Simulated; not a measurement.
# C4H10O3Zn: relaxing the atoms, batch in weak fields and harmonic vibrations, part 2 of 2

Aim: for C4H10O3Zn, 3 runs in a chain (relaxing the atoms, batch in weak fields and harmonic vibrations).

DFT PBE, Gaussian basis def2-tzvp. The steps go on from the part before.

## Step 3: Batch in weak fields

It takes final geometries of earlier steps.

Contents of input.yaml:

```yaml
hamiltonian:
  xc: pbe
batch:
  members: [f0p.yaml, f0m.yaml, f1p.yaml, f1m.yaml, f2p.yaml, f2m.yaml]
output:
  forces: true
scf:
  lower_state_search: "off"
# f0m.yaml, one of 6 members:
crystal:
  periodic: [false, false, false]
  atoms:
    - { symbol: C, position_ang: [0.59717063, 0.38902487, -0.51289833] }
    - { symbol: O, position_ang: [1.00084063, 0.11338848, 0.6847248] }
    - { symbol: O, position_ang: [-0.56822156, 0.74970651, -0.82295809] }
    - { symbol: C, position_ang: [1.64193798, 0.24824914, -1.59682392] }
    - { symbol: H, position_ang: [1.98919545, -0.79419187, -1.63230067] }
    - { symbol: H, position_ang: [1.23399452, 0.53715729, -2.57072129] }
    - { symbol: H, position_ang: [2.51519354, 0.86836014, -1.35153281] }
    - { symbol: Zn, position_ang: [-0.03188922, 0.28041479, 2.33983352] }
    - { symbol: C, position_ang: [0.18907374, 0.20326429, 4.29211981] }
    - { symbol: C, position_ang: [1.61177111, -0.05670369, 4.80396701] }
    - { symbol: H, position_ang: [-0.19834772, 1.15253572, 4.69756277] }
    - { symbol: H, position_ang: [-0.50057285, -0.57706636, 4.6536233] }
    - { symbol: H, position_ang: [1.64759383, -0.0888855, 5.90634338] }
    - { symbol: H, position_ang: [2.01111511, -1.01485942, 4.44012817] }
    - { symbol: H, position_ang: [2.31515069, 0.72499977, 4.48102619] }
    - { symbol: O, position_ang: [-1.81246549, 0.60610817, 1.32881922] }
    - { symbol: H, position_ang: [-1.41546671, 0.74081724, 0.35230227] }
    - { symbol: H, position_ang: [-2.38404371, 1.35373044, 1.56580466] }
basis:
  gaussian:
    orbitals: def2-tzvp
    point_charges:
      - { charge: 2.500062, position_ang: [60.546779, 0.302003, 1.725501] }
      - { charge: -2.500062, position_ang: [-59.453221, 0.302003, 1.725501] }
```

What it wrote, cut to the lines that bear on the results:

```text
Warning: RAYON_NUM_THREADS=8 ignored (pool sized by the plan → 8); use --threads N
[...]
Functional definition: PBE
[...]
Member 5: Total energy: -58858.88547983 eV, -2163.0241453982 hartree
Member 5: Atom 0 at     0.597171     0.389025    -0.512898 Å, force    -0.007126     0.006973    -0.036645 eV/Å
Member 5: Atom 1 at     1.000841     0.113388     0.684725 Å, force     0.001003    -0.004111     0.041129 eV/Å
Member 5: Atom 2 at    -0.568222     0.749707    -0.822958 Å, force     0.000668    -0.002492     0.019354 eV/Å
Member 5: Atom 3 at     1.641938     0.248249    -1.596824 Å, force    -0.004777     0.000997     0.003490 eV/Å
Member 5: Atom 4 at     1.989195    -0.794192    -1.632301 Å, force    -0.000351     0.000241    -0.000909 eV/Å
Member 5: Atom 5 at     1.233995     0.537157    -2.570721 Å, force     0.000859    -0.000960     0.001709 eV/Å
[...]
Member 1: Atom 10 at    -0.198348     1.152536     4.697563 Å, force     0.000419    -0.001474    -0.000637 eV/Å
Member 1: Atom 11 at    -0.500573    -0.577066     4.653623 Å, force     0.001268     0.001633    -0.001409 eV/Å
Member 1: Atom 12 at     1.647594    -0.088886     5.906343 Å, force     0.000753    -0.000457     0.001946 eV/Å
Member 1: Atom 13 at     2.011115    -1.014859     4.440128 Å, force     0.000097    -0.001936    -0.000508 eV/Å
Member 1: Atom 14 at     2.315151     0.725000     4.481026 Å, force     0.001042     0.002204    -0.001030 eV/Å
Member 1: Atom 15 at    -1.812465     0.606108     1.328819 Å, force     0.020031     0.001878    -0.003407 eV/Å
Member 1: Atom 16 at    -1.415467     0.740817     0.352302 Å, force    -0.011703    -0.001034     0.012141 eV/Å
Member 1: Atom 17 at    -2.384044     1.353730     1.565805 Å, force    -0.005668    -0.001878     0.000009 eV/Å
Member 1: Dipole moment:    -0.068129     0.207276     0.084725 e Å
Member 1: Checks for a lower state left out: stability, starts, cluster_reference, orbital_swaps, neighbouring_geometries, increment
```

Run time: 28 s. Hardware: 8 threads of Arm Neoverse N1, shared host; peak memory 3 GiB.

## Step 4: Harmonic vibrations

It takes the final geometry of step 3.

input.yaml, as its differences from that of step 3:

```diff
@@ -1,10 +1 @@
-hamiltonian:
-  xc: pbe
-batch:
-  members: [f0p.yaml, f0m.yaml, f1p.yaml, f1m.yaml, f2p.yaml, f2m.yaml]
-output:
-  forces: true
-scf:
-  lower_state_search: "off"
-# f0m.yaml, one of 6 members:
 crystal:
@@ -31,6 +22,5 @@
 basis:
-  gaussian:
-    orbitals: def2-tzvp
-    point_charges:
-      - { charge: 2.500062, position_ang: [60.546779, 0.302003, 1.725501] }
-      - { charge: -2.500062, position_ang: [-59.453221, 0.302003, 1.725501] }
+  gaussian: { orbitals: def2-tzvp }
+hamiltonian:
+  xc: pbe
+phonons: {}
```

Launch:

```bash
$ dft run input.yaml --threads 8 --pin off --max-ram 10240MiB --backend cpu --events-out ev --progress --plain --runs-dir out
```

What it wrote, cut to the lines that bear on the results:

```text
Warning: RAYON_NUM_THREADS=8 ignored (pool sized by the plan → 8); use --threads N
[...]
[... 1 set-up line as earlier in the session ...]
[...]
2073 factors; their error is unknown
[...]
mean field -58858.88685707 eV, -2163.0241960107 hartree, gradient 2.3e-5 eV, S^2 0.000000; 0 other end points of the search recorded, 0 dependent functions left out
[...]
reference -58858.88691750 eV, -2163.0241982318 hartree; 44, 44 occupied and 281, 281 virtual orbitals, 2073 factors
[...]
2073 factors; their error is unknown
[...]
mean field -58858.88663925 eV, -2163.0241880063 hartree, gradient 2.9e-6 eV, S^2 0.000000; 0 other end points of the search recorded, 0 dependent functions left out
[...]
reference -58858.88669968 eV, -2163.0241902271 hartree; 44, 44 occupied and 281, 281 virtual orbitals, 2073 factors
[...]
2073 factors; their error is unknown
[...]
reference -58858.88689103 eV, -2163.0241972591 hartree; 44, 44 occupied and 281, 281 virtual orbitals, 2073 factors
[...]
2073 factors; their error is unknown
[...]
mean field -58858.88683767 eV, -2163.0241952980 hartree, gradient 2.9e-6 eV, S^2 0.000000; 0 other end points of the search recorded, 0 dependent functions left out
[...]
reference -58858.88689811 eV, -2163.0241975191 hartree; 44, 44 occupied and 281, 281 virtual orbitals, 2073 factors
[...]
2073 factors; their error is unknown
mean field -58858.88683790 eV, -2163.0241953065 hartree, gradient 2.9e-6 eV, S^2 0.000000; 0 other end points of the search recorded, 0 dependent functions left out
[...]
reference -58858.88689834 eV, -2163.0241975275 hartree; 44, 44 occupied and 281, 281 virtual orbitals, 2073 factors
[...]
2073 factors; their error is unknown
mean field -58858.88677349 eV, -2163.0241929393 hartree, gradient 2.9e-6 eV, S^2 0.000000; 0 other end points of the search recorded, 0 dependent functions left out
```

## Step 5: More of the same log: pbe-vib

Output, continued, cut to the lines that bear on the results:

```text
[...]
reference -58858.88683392 eV, -2163.0241951600 hartree; 44, 44 occupied and 281, 281 virtual orbitals, 2073 factors
[...]
2073 factors; their error is unknown
mean field -58858.88677405 eV, -2163.0241929601 hartree, gradient 2.9e-6 eV, S^2 0.000000; 0 other end points of the search recorded, 0 dependent functions left out
[...]
reference -58858.88683450 eV, -2163.0241951815 hartree; 44, 44 occupied and 281, 281 virtual orbitals, 2073 factors
[...]
2073 factors; their error is unknown
mean field -58858.88678948 eV, -2163.0241935271 hartree, gradient 2.9e-6 eV, S^2 0.000000; 0 other end points of the search recorded, 0 dependent functions left out
[...]
reference -58858.88684993 eV, -2163.0241957484 hartree; 44, 44 occupied and 281, 281 virtual orbitals, 2073 factors
[...]
2073 factors; their error is unknown
[...]
2073 factors; their error is unknown
mean field -58858.88684259 eV, -2163.0241954786 hartree, gradient 2.9e-6 eV, S^2 0.000000; 0 other end points of the search recorded, 0 dependent functions left out
[...]
reference -58858.88690303 eV, -2163.0241976998 hartree; 44, 44 occupied and 281, 281 virtual orbitals, 2073 factors
[...]
2073 factors; their error is unknown
mean field -58858.88684210 eV, -2163.0241954608 hartree, gradient 2.9e-6 eV, S^2 0.000000; 0 other end points of the search recorded, 0 dependent functions left out
[...]
reference -58858.88690254 eV, -2163.0241976818 hartree; 44, 44 occupied and 281, 281 virtual orbitals, 2073 factors
[...]
2073 factors; their error is unknown
[...]
mean field -58858.88684381 eV, -2163.0241955235 hartree, gradient 2.9e-6 eV, S^2 0.000000; 0 other end points of the search recorded, 0 dependent functions left out
[...]
reference -58858.88690425 eV, -2163.0241977446 hartree; 44, 44 occupied and 281, 281 virtual orbitals, 2073 factors
```

## Step 6: More of the same log: pbe-vib

Output, continued, cut to the lines that bear on the results:

```text
[...]
2073 factors; their error is unknown
mean field -58858.88684395 eV, -2163.0241955288 hartree, gradient 2.9e-6 eV, S^2 0.000000; 0 other end points of the search recorded, 0 dependent functions left out
[...]
reference -58858.88690439 eV, -2163.0241977499 hartree; 44, 44 occupied and 281, 281 virtual orbitals, 2073 factors
[...]
2073 factors; their error is unknown
mean field -58858.88676301 eV, -2163.0241925542 hartree, gradient 2.9e-6 eV, S^2 0.000000; 0 other end points of the search recorded, 0 dependent functions left out
[...]
reference -58858.88682346 eV, -2163.0241947757 hartree; 44, 44 occupied and 281, 281 virtual orbitals, 2073 factors
[...]
2073 factors; their error is unknown
mean field -58858.88676164 eV, -2163.0241925038 hartree, gradient 2.9e-6 eV, S^2 0.000000; 0 other end points of the search recorded, 0 dependent functions left out
[...]
Atom 8 at     0.189074     0.203264     4.292120 Å, force     0.000408    -0.000081     0.000171 eV/Å
Atom 9 at     1.611771    -0.056704     4.803967 Å, force     0.000012     0.000079     0.000011 eV/Å
Atom 10 at    -0.198348     1.152536     4.697563 Å, force    -0.000038     0.000119     0.000040 eV/Å
Atom 11 at    -0.500573    -0.577066     4.653623 Å, force    -0.000026     0.000079    -0.000048 eV/Å
Atom 12 at     1.647594    -0.088885     5.906343 Å, force     0.000096    -0.000030     0.000089 eV/Å
Atom 13 at     2.011115    -1.014859     4.440128 Å, force     0.000035    -0.000082    -0.000034 eV/Å
Atom 14 at     2.315151     0.725000     4.481026 Å, force    -0.000214     0.000003    -0.000176 eV/Å
Atom 15 at    -1.812465     0.606108     1.328819 Å, force    -0.000677     0.000687     0.000437 eV/Å
Atom 16 at    -1.415467     0.740817     0.352302 Å, force     0.000863    -0.000140    -0.000734 eV/Å
Atom 17 at    -2.384044     1.353730     1.565805 Å, force     0.000280    -0.000558    -0.000111 eV/Å
Dipole moment:    -0.049664     0.206071     0.084688 e Å
[...]
```

Run time: 6.3 min. Hardware: 8 threads of Arm Neoverse N1, shared host; peak memory 0.6 GiB.

Harmonic frequencies from the force constants, with rigid motions projected out (i: imaginary):

```tsv
mode	cm⁻¹	IR (km/mol)
1	19	0.1
2	42	0.6
3	48	1.8
4	56	0.2
5	90	4.9
6	135	2.5
7	163	7.4
8	208	11.3
9	230	1.5
10	244	1.2
11	306	42.3
12	363	24.4
13	395	136.1
14	500	8.3
15	534	13.2
16	592	7.3
17	608	25.4
18	652	146.6
19	675	36.5
20	911	14.9
21	918	4.3
22	943	3.1
23	997	10.3
24	1005	9.8
25	1026	5.4
26	1134	151.6
27	1165	28.0
28	1218	3.1
29	1321	33.4
30	1361	5.9
31	1382	307.3
32	1405	5.9
33	1408	93.1
34	1425	8.7
35	1448	0.8
36	1453	6.9
37	1491	483.6
38	1613	76.9
39	2266	1779.3
40	2947	62.2
41	2961	18.0
42	2991	2.7
43	2995	4.6
44	3008	32.0
45	3033	35.2
46	3056	4.3
47	3098	10.9
48	3747	51.3
```

## Step 7: Summary of results

What follows sums up all 2 parts.

| step | energy above the lowest (eV) | charge | 2S+1 typed | ⟨S²⟩ | dipole (D) | time |
| --- | --- | --- | --- | --- | --- | --- |
| 2 | 0.000 | 0 | 1 | 0.00 | 1.10 | 5.9 min |
| 4 | 0.000 | 0 | 1 | 0.00 | 1.10 | 6.3 min |

| quantity | value |
| --- | --- |
| mean polarisability (step 3) | 13.57 Å³ |
| harmonic frequencies (step 4) | 19 to 3747 cm⁻¹ |
| zero-point energy (step 4) | 3.694 eV |

**Reading.** In step 4 all modes are real: a minimum.
